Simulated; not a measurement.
## ZrB: the effect of functional

The system is ZrB.

```
CELL_PARAMETERS angstrom
0.00000 2.29358 2.29358
2.29358 0.00000 2.29358
2.29358 2.29358 0.00000
ATOMIC_POSITIONS crystal
Zr 0.00000 0.00000 0.00000
B 0.50000 0.50000 0.50000
```

The cell isn't the ideal one: volume scaled by 0.96.

Alike in all runs:

- Program: an electronic-structure code
- Task: single point
- Potentials or basis: built-in PAW
- k mesh: 10 × 10 × 10
- Occupations: fermi-dirac, width 0.05 eV
- Spin: no spin polarisation

```csv
functional,cutoff,pressure (GPa)
LDA,420 eV (not typed: the program's choice for these potentials),36.8
r2SCAN,500 eV (not typed: the program's choice for these potentials),?
PBE,420 eV (not typed: the program's choice for these potentials),47.0
```

Task: What does the run with functional r2SCAN give?

Result: Pressure 49.1 GPa.

Caveats: the PAW data sets come from PBE, with cores solved anew for the run's functional, which leaves a small shift of forces and pressure (some runs).

Time and hardware: 3 timed runs behind this (inputs of 2 atoms) took 0.47 to 1.6 s of wall time each, on 2 threads of Arm Neoverse V1 or Intel Xeon Platinum 8488C (Sapphire Rapids). The hosts were shared, so the times are rough. The program was a development build.
